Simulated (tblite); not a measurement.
# One shape, several levels: AlSiH4OF (SMILES O[SiH2][AlH][F])

We compute a comparison of 3 runs (GFN1-xTB, GFN2-xTB, IPEA1-xTB) of AlSiH4OF. 

Program for the calculation: tblite 0.8.0.

29 further runs of the same task are left out: 29 set aside as unsound or not needed.

## Step 1: The structure to begin with

The species is AlSiH4OF (8 atoms), meant as a singlet with charge 0. As SMILES, `O[SiH2][AlH][F]`. The Si2–H6 distance was set to 1.931 Å, away from the relaxed value.

Bond lengths: O1–Si2 1.641 Å, Si2–Al3 2.433 Å, Al3–F4 1.657 Å, O1–H5 0.953 Å, Si2–H7 1.470 Å, Al3–H8 1.551 Å. Angles: O1–Si2–Al3 107.5°, Si2–Al3–F4 121.5°, O1–Si2–H7 98.7°, Al3–Si2–H7 118.4°, Si2–O1–H5 121.9°, Si2–Al3–H8 126.9°, F4–Al3–H8 111.6°. A long bond or contact: Si2–H6 1.931 Å.

## Step 2: Energy and gradient at GFN1-xTB (run 1)

xtb_job.py reads:

```python
import json
import numpy as np
from ase import Atoms
from ase.units import Bohr
from tblite.ase import TBLite
from ase.units import kJ, mol as mol_
from ase.units import Debye

molecule = Atoms(["O", "Si", "Al", "F", "H", "H", "H", "H"], positions=Bohr * np.array([
    [-0.383558, 2.299921, -2.712052],
    [0.954179, 1.209833, -0.135240],
    [0.448659, -3.359260, -0.138358],
    [-1.659217, -4.769827, -1.973811],
    [-2.045723, 1.810048, -3.202360],
    [-0.496091, 2.986807, 2.701874],
    [3.500604, 2.255815, -0.509047],
    [2.023708, -5.303600, 1.386311],
]))
start = molecule.get_positions()

molecule.calc = TBLite(method="GFN1-xTB", accuracy=0.1)
print(f"Potential energy: {molecule.get_potential_energy() / (kJ / mol_):.6f} kJ/mol")
print(f"Dipole: {np.linalg.norm(molecule.get_dipole_moment()) / Debye:.4f} D")
for a, q in zip(molecule, molecule.get_charges()):
    print(f"{a.symbol}{a.index + 1} {q:+.4f}")
print("Forces (eV/angstrom):")
for a, F in zip(molecule, molecule.get_forces()):
    print(f"{a.symbol:<2} {F[0]:11.6f} {F[1]:11.6f} {F[2]:11.6f}")
json.dump(dict(energy=molecule.get_potential_energy(), forces=molecule.get_forces().tolist(), dipole=molecule.get_dipole_moment().tolist(), charges=molecule.get_charges().tolist(),
               symbols=molecule.get_chemical_symbols(), start=start.tolist(), final=molecule.positions.tolist()), open("results.json", "w"))
```

On the command line:

```sh
$ python xtb_job.py
```

The program printed:

```text
------------------------------------------------------------
  cycle        total energy    energy error   density error
------------------------------------------------------------
      1     -15.10452075350  -1.5163850E+01   5.0966051E-01
      2     -15.24552648676  -1.4100573E-01   2.4832222E-01
      3     -15.25018405477  -4.6575680E-03   8.6223087E-02
      4     -15.25251673972  -2.3326849E-03   2.7972658E-02
      5     -15.25314087312  -6.2413340E-04   6.3645660E-03
      6     -15.25316326860  -2.2395489E-05   3.7894672E-03
      7     -15.25319035447  -2.7085863E-05   5.3162137E-04
      8     -15.25319095650  -6.0203707E-07   2.5358532E-05
      9     -15.25319095584   6.6577144E-10   2.5427510E-05
     10     -15.25319095696  -1.1246311E-09   5.2354195E-06
     11     -15.25319095703  -6.2774674E-11   5.3590852E-07
------------------------------------------------------------

 total:                                   0.005 sec
Potential energy: -40047.247348 kJ/mol
Dipole: 0.6343 D
O1 -0.4986
Si2 +0.3813
Al3 +0.4140
F4 -0.3729
H5 +0.3826
H6 -0.1208
H7 -0.0421
H8 -0.1436
Forces (eV/angstrom):
O    -0.125731   -0.327532    0.685617
Si   -0.907669    0.834813    1.296261
Al    0.383381    0.805633    0.459907
F    -0.167292   -0.015398   -0.142421
H    -0.193076    0.290732   -0.565707
H     1.105816   -1.221045   -1.988939
H    -0.115110    0.091437    0.240859
H     0.019681   -0.458640    0.014423
```

It took 0.19 s on 1 thread of Intel Xeon at 2.70GHz, shared host.

## Step 3: Energy and forces at GFN2-xTB (run 2)

job.py reads:

```python
import json
import numpy as np
from ase import Atom, Atoms
from tblite.ase import TBLite
from ase.units import kcal, mol as mol_
from ase.units import Debye

molecule = Atoms([
    Atom("O", (-0.202970, 1.217066, -1.435156)),
    Atom("Si", (0.504930, 0.640216, -0.071566)),
    Atom("Al", (0.237420, -1.777644, -0.073216)),
    Atom("F", (-0.878020, -2.524084, -1.044496)),
    Atom("H", (-1.082550, 0.957836, -1.694616)),
    Atom("H", (-0.262520, 1.580550, 1.429770)),
    Atom("H", (1.852440, 1.193726, -0.269376)),
    Atom("H", (1.070900, -2.806544, 0.733604)),
])
start = molecule.get_positions()

molecule.calc = TBLite(method="GFN2-xTB", accuracy=0.1, verbosity=0)
print(f"Energy: {molecule.get_potential_energy() / (kcal / mol_):.6f} kcal/mol")
print(f"Dipole: {np.linalg.norm(molecule.get_dipole_moment()) / Debye:.4f} D")
print("Charges:", np.round(molecule.get_charges(), 4))
print("Forces (eV/angstrom):")
for a, F in zip(molecule, molecule.get_forces()):
    print(f"{a.symbol:<2} {F[0]:11.6f} {F[1]:11.6f} {F[2]:11.6f}")
json.dump(dict(energy=molecule.get_potential_energy(), forces=molecule.get_forces().tolist(), dipole=molecule.get_dipole_moment().tolist(), charges=molecule.get_charges().tolist(),
               symbols=molecule.get_chemical_symbols(), start=start.tolist(), final=molecule.positions.tolist()), open("results.json", "w"))
```

On the command line:

```sh
$ python job.py
```

The program printed:

```text
Energy: -8622.170032 kcal/mol
Dipole: 0.4845 D
Charges: [-0.4736  0.4721  0.3673 -0.2503  0.2994 -0.1846 -0.062  -0.1685]
Forces (eV/angstrom):
O     0.114133   -0.060080    0.200805
Si   -0.744098    0.838918    1.228682
Al   -0.113473    0.158854    0.179253
F     0.037070   -0.003580    0.000328
H    -0.019445    0.024101    0.005551
H     0.821192   -1.052742   -1.617127
H    -0.104018    0.093932    0.073380
H     0.008638    0.000597   -0.070873
```

It took 0.2 s on 1 thread of Intel Xeon at 2.70GHz, shared host.

## Step 4: Energy and gradient at IPEA1-xTB (run 3)

geom.xyz reads:

```xyz
8
start geometry
O     -0.202970     1.217066    -1.435156
Si     0.504930     0.640216    -0.071566
Al     0.237420    -1.777644    -0.073216
F     -0.878020    -2.524084    -1.044496
H     -1.082550     0.957836    -1.694616
H     -0.262520     1.580550     1.429770
H      1.852440     1.193726    -0.269376
H      1.070900    -2.806544     0.733604
```

calc.py reads:

```python
"""IPEA1-xTB energy and gradient"""
import json
import numpy as np
from tblite.interface import Calculator
from tblite.interface import symbols_to_numbers

symbols = list(map(str, np.loadtxt("geom.xyz", skiprows=2, usecols=0, dtype=str, ndmin=1)))
numbers = np.array(symbols_to_numbers(symbols))
positions = np.loadtxt("geom.xyz", skiprows=2, usecols=(1, 2, 3), ndmin=2) / 0.52917721

xtb = Calculator("IPEA1-xTB", numbers, positions, charge=0, uhf=0)
xtb.set("accuracy", 0.1)
xtb.add("spin-polarization", 1.0)
wfn = xtb.singlepoint()

print(f"Energy: {wfn.get('energy') * 27.211386:.8f} eV")
eps = np.atleast_2d(wfn.get("orbital-energies")) * 27.211386
occ = np.atleast_2d(wfn.get("orbital-occupations"))
filled = occ.sum(axis=0) if eps.shape[0] == 1 else occ[0]
homo = np.nonzero(filled > 0.5)[0].max()
print("  MO   occupation   energy/eV")
for i in range(max(0, homo - 4), min(eps.shape[1], homo + 5)):
    print(f"{i + 1:4d} {filled[i]:10.4f} {eps[0, i]:12.4f}")
mu = wfn.get("dipole") * 2.541746
print(f"Dipole moment: {np.linalg.norm(mu):.4f} D, components " + " ".join(f"{c:.4f}" for c in mu))
q = wfn.get("charges")
g = wfn.get("gradient")
print("atom     charge      dE/dx        dE/dy        dE/dz   (Eh/bohr)")
for i, s in enumerate(symbols):
    print(f"{s:<2}{i + 1:<3} {q[i]:9.4f} {g[i, 0]:12.7f} {g[i, 1]:12.7f} {g[i, 2]:12.7f}")
print(f"gradient norm {np.linalg.norm(g):.6f} Eh/bohr")
out = {k: np.asarray(wfn.get(k)).tolist() for k in ("energy", "gradient", "charges", "dipole", "orbital-energies", "orbital-occupations")}
out.update(symbols=symbols, positions=(positions * 0.529177210903).tolist())
json.dump(out, open("results.json", "w"))
```

On the command line:

```sh
$ python calc.py
```

The program printed:

```text
------------------------------------------------------------
  cycle        total energy    energy error   density error
------------------------------------------------------------
      1     -15.54332145805  -1.5612197E+01   3.2156965E-01
      2     -15.68902701222  -1.4570555E-01   1.6880590E-01
      3     -15.67467213506   1.4354877E-02   9.4523979E-02
      4     -15.71353301530  -3.8860880E-02   1.9950644E-02
      5     -15.71534559404  -1.8125787E-03   2.8336230E-03
      6     -15.71536657504  -2.0980998E-05   7.5567300E-04
      7     -15.71536730492  -7.2988257E-07   2.3386144E-04
      8     -15.71536725138   5.3545131E-08   1.0938810E-04
      9     -15.71536732603  -7.4656063E-08   2.2983343E-05
     10     -15.71536733024  -4.2063224E-09   5.1843298E-06
     11     -15.71536733034  -1.0185275E-10   5.7978188E-07
------------------------------------------------------------

 total:                                   0.015 sec
Energy: -427.63692656 eV
  MO   occupation   energy/eV
   8     1.0000     -14.2729
   9     1.0000     -14.2586
  10     1.0000     -13.4104
  11     1.0000     -12.4596
  12     1.0000     -10.9762
  13     0.0000      -7.2017
  14     0.0000      -6.6095
  15     0.0000      -5.7274
  16     0.0000      -5.2006
Dipole moment: 0.7625 D, components 0.0965 0.5417 -0.5279
atom     charge      dE/dx        dE/dy        dE/dz   (Eh/bohr)
O 1     -0.2918   -0.0075301    0.0182033   -0.0359549
Si2      0.2317    0.0275834   -0.0255206   -0.0129136
Al3      0.3167   -0.0189768   -0.0177008   -0.0199683
F 4     -0.2950    0.0048668   -0.0005670    0.0049295
H 5      0.2511    0.0042391   -0.0071548    0.0130972
H 6     -0.0719   -0.0291357    0.0317545    0.0507635
H 7     -0.0344    0.0115722    0.0011181   -0.0072390
H 8     -0.1064    0.0073812   -0.0001327    0.0072855
gradient norm 0.096697 Eh/bohr
```

Wall time 0.26 s (1 thread of Intel Xeon at 2.70GHz, shared host).

## Step 5: Overview of the runs

| run | level | spin polarization | energy (Eh) | dipole moment (D) | largest force (eV/Å) | wall time |
| --- | --- | --- | --- | --- | --- | --- |
| 1 | GFN1-xTB | – | -15.253191 | 0.63 | 2.583 | 0.19 s |
| 2 | GFN2-xTB | – | -13.740302 | 0.48 | 2.097 | 0.2 s |
| 3 | IPEA1-xTB | 1 | -15.715367 | 0.76 | 3.424 | 0.26 s |

## Step 6: Summary of results

| quantity | value |
| --- | --- |
| run 3: total energy | -15.71537 Eh |
| run 3: dipole moment | 0.76 D |
| run 3: HOMO energy | -10.98 eV |
| run 3: LUMO energy | -7.20 eV |
| run 3: HOMO–LUMO gap | 3.77 eV |
| run 3: largest force on an atom | 3.424 eV/Å |

What this shows: The dipole moment (its size) runs from 0.48 D (GFN2-xTB) to 0.76 D (IPEA1-xTB). Force-field and semi-empirical energies have zeros of their own, so their totals don't compare. All runs together took 0.65 s, the longest 0.26 s.
